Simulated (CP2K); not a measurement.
# CH3BrF2Si (SMILES FC(F)[SiH2]Br) at MNDOD

Aim: the energy change on altering one bond length of CH3BrF2Si at MNDOD, from 2 runs. 

The results are computed with CP2K 2026.2.

1 further run of the same task is left out (set aside as unsound or not needed).

## (1) The structure to begin with

CH3BrF2Si has 8 atoms, charge 0, and is taken as a singlet. SMILES: `FC(F)[SiH2]Br`. The shape is that of a GFN2-xTB optimisation. This is one conformer, not always the lowest.

Bond lengths: F1–C2 1.361 Å, C2–F3 1.361 Å, C2–Si4 1.934 Å, Si4–Br5 2.203 Å, C2–H6 1.100 Å, Si4–H7 1.449 Å, Si4–H8 1.452 Å. Some angles: F1–C2–F3 106.3°, F1–C2–Si4 110.0°, F3–C2–Si4 109.8°, C2–Si4–Br5 105.5°, F1–C2–H6 107.0°, F3–C2–H6 107.1°, Si4–C2–H6 116.2°, C2–Si4–H7 108.8°, C2–Si4–H8 108.0°, Br5–Si4–H7 108.4°.

## (2) A single-point energy at MNDOD

calc.inp reads:

```
&global
  project calc
  run_type ENERGY
  print_level MEDIUM
&end global

&force_eval
  method QS
  &dft
    &qs
      method MNDOD
      eps_default 1.0E-10
      &se
        &coulomb
          cutoff [angstrom] 50
          rc_range [angstrom] 0
        &end coulomb
        &exchange
          cutoff [angstrom] 50
          rc_range [angstrom] 0
        &end exchange
      &end se
    &end qs
    &poisson
      periodic NONE
      poisson_solver ANALYTIC
    &end poisson
    &scf
      scf_guess ATOMIC
      eps_scf 1.0E-06
      max_scf 100
      added_mos 8
      &diagonalization
        algorithm STANDARD
      &end diagonalization
      &mixing
        method DIRECT_P_MIXING
        alpha 0.4
      &end mixing
    &end scf
    ! extra output
    &print
      &moments
        periodic F
        reference COM
        max_moment 1
      &end moments
      &mo ON
        energies T
        occupation_numbers T
        ndigits 6
        &each
          qs_scf 0
        &end each
        add_last NUMERIC
      &end mo
      &hirshfeld OFF
      &end hirshfeld
    &end print
  &end dft
  &subsys
    ! box in angstrom
    &cell
      abc 13.3 13 13.8
      periodic NONE
    &end cell
    &coord
      F      0.020640    -0.719510     1.784500
      C      0.637660    -0.103670     0.738770
      F      1.722870    -0.865980     0.433340
      Si    -0.555500    -0.024800    -0.780890
      Br    -1.508200     1.959330    -0.679100
      H      1.014660     0.860650     1.110600
      H     -1.582970    -1.034440    -0.620210
      H      0.250850    -0.071580    -1.987030
    &end coord
    &topology
      &center_coordinates
      &end center_coordinates
    &end topology
  &end subsys
&end force_eval
```

Command:

```console
$ OMP_NUM_THREADS=1 cp2k.psmp calc.inp > calc.out
```

Log:

```text
CP2K| version string:                                       CP2K version 2026.2
[...]
 GLOBAL| Method name                                                        CP2K
[...]
 GLOBAL| Run type                                                         ENERGY
[...]
                             - Atoms:                                          8
[...]
                             - Spherical basis functions:                     33
[...]
 Number of electrons:                                                         32
[...]
     1 P_Mix/Diag. 0.40E+00    0.0     0.66711517       -48.5742891467 -4.86E+01
[...]
    16 DIIS/Diag.  0.21E-06    0.0     0.00000053       -53.8633454555 -8.97E-12
  *** SCF run converged in    16 steps ***
  Core-core repulsion energy [eV]:                           2270.10025491469014
  Core Hamiltonian energy [eV]:                             -2430.14102653368764
  Two-electron integral energy [eV]:                        -2611.31079473886712
  Electronic energy [eV]:                                   -3735.79642390312074
  Total energy [eV]:                                        -1465.69616898843083
  Atomic reference energy [eV]:                              1460.72617843651710
  Heat of formation [kcal/mol]:                              -114.61071392707758
[...]
 SE_DIPOLE| Moment [Debye]          0.18632328      -0.57538095       1.15331722
 SE_DIPOLE| Derivative [a.u.]       0.00000000       0.00000000       0.00000000
 ENERGY| Total FORCE_EVAL ( QS ) energy [hartree]            -53.863345455519230
[...]
```

It took 1.3 s on 1 thread of Intel Xeon Platinum 8259CL at 2.50GHz (Skylake/Cascade Lake), shared host; peak memory 0.19 GiB.

## (3) The distorted shape at the same level

mol.inp reads:

```
&FORCE_EVAL
   METHOD QUICKSTEP
   &DFT
      CHARGE 0
      MULTIPLICITY 1
      ! Quickstep
      &QS
         METHOD MNDOD
         EPS_DEFAULT 1.0E-10
         &SE
            &COULOMB
               CUTOFF [angstrom] 50
               RC_RANGE [angstrom] 0
            &END COULOMB
            &EXCHANGE
               CUTOFF [angstrom] 50
               RC_RANGE [angstrom] 0
            &END EXCHANGE
         &END SE
      &END QS
      ! isolated system
      &POISSON
         PERIODIC NONE
         POISSON_SOLVER ANALYTIC
      &END POISSON
      &SCF
         SCF_GUESS ATOMIC
         EPS_SCF 1.0E-06
         MAX_SCF 100
         ADDED_MOS 8
         &DIAGONALIZATION
            ALGORITHM STANDARD
         &END DIAGONALIZATION
         &MIXING
            METHOD DIRECT_P_MIXING
            ALPHA 0.4
         &END MIXING
      &END SCF
      &PRINT
         &MOMENTS
            PERIODIC F
            REFERENCE COM
            MAX_MOMENT 1
         &END MOMENTS
         &MO ON
            ENERGIES T
            OCCUPATION_NUMBERS T
            NDIGITS 6
            &EACH
               QS_SCF 0
            &END EACH
            ADD_LAST NUMERIC
         &END MO
         &HIRSHFELD OFF
         &END HIRSHFELD
      &END PRINT
   &END DFT
   &SUBSYS
      ! vacuum box
      &CELL
         ABC [angstrom] 13.3 13 13.7
         PERIODIC NONE
      &END CELL
      &COORD
         F      0.101301    -0.724189     1.663848
         C      0.718321    -0.108349     0.618118
         F      1.803531    -0.870659     0.312688
         Si    -0.474839    -0.029479    -0.901542
         Br    -1.427539     1.954651    -0.799752
         H      1.095321     0.855971     0.989948
         H     -1.502309    -1.039119    -0.740862
         H      0.250850    -0.071580    -1.987030
      &END COORD
      &TOPOLOGY
         &CENTER_COORDINATES
         &END CENTER_COORDINATES
      &END TOPOLOGY
   &END SUBSYS
&END FORCE_EVAL

&GLOBAL
   PROJECT mol
   RUN_TYPE ENERGY
   PRINT_LEVEL MEDIUM
&END GLOBAL
```

Command:

```console
$ OMP_NUM_THREADS=1 cp2k.psmp mol.inp > mol.out
```

Log:

```text
CP2K| version string:                                       CP2K version 2026.2
[...]
 GLOBAL| Method name                                                        CP2K
[...]
 GLOBAL| Run type                                                         ENERGY
[...]
                             - Atoms:                                          8
[...]
                             - Spherical basis functions:                     33
[...]
 Number of electrons:                                                         32
[...]
     1 P_Mix/Diag. 0.40E+00    0.0     0.66124801       -48.5228563061 -4.85E+01
[...]
    17 DIIS/Diag.  0.76E-07    0.0     0.00000029       -53.8597582646 -1.78E-12
  *** SCF run converged in    17 steps ***
  Core-core repulsion energy [eV]:                           2276.60439447908084
  Core Hamiltonian energy [eV]:                             -2430.78498969907560
  Two-electron integral energy [eV]:                        -2622.83592267926861
  Electronic energy [eV]:                                   -3742.20295103871013
  Total energy [eV]:                                        -1465.59855655962929
  Atomic reference energy [eV]:                              1460.72617843651710
  Heat of formation [kcal/mol]:                              -112.35971766536316
[...]
 SE_DIPOLE| Moment [Debye]          0.08232438      -0.52476636       1.31521845
 SE_DIPOLE| Derivative [a.u.]       0.00000000       0.00000000       0.00000000
 ENERGY| Total FORCE_EVAL ( QS ) energy [hartree]            -53.859758264609859
[...]
```

It took 1.4 s on 1 thread of Intel Xeon Platinum 8259CL at 2.50GHz (Skylake/Cascade Lake), shared host; peak memory 0.19 GiB.

## (4) Summary of results

At MNDOD:

| quantity | value |
| --- | --- |
| first shape: total energy | -53.86335 Eh |
| first shape: dipole moment | 1.30 D |
| first shape: HOMO energy | -11.66 eV |
| first shape: LUMO energy | -0.50 eV |
| first shape: HOMO–LUMO gap | 11.16 eV |
| first shape: heat of formation | -114.6 kcal/mol |
| distorted shape: total energy | -53.85976 Eh |
| distorted shape: dipole moment | 1.42 D |
| distorted shape: HOMO energy | -11.65 eV |
| distorted shape: LUMO energy | -0.41 eV |
| distorted shape: HOMO–LUMO gap | 11.24 eV |
| distorted shape: heat of formation | -112.4 kcal/mol |
| energy change with the Si4–H8 bond shortened from 1.452 to 1.306 Å | 0.098 eV |

**Reading.** With the Si4–H8 bond shortened from 1.452 to 1.306 Å the energy rises by 0.10 eV (2.3 kcal/mol). The first shape isn't relaxed at this level, so the change isn't measured from a minimum.
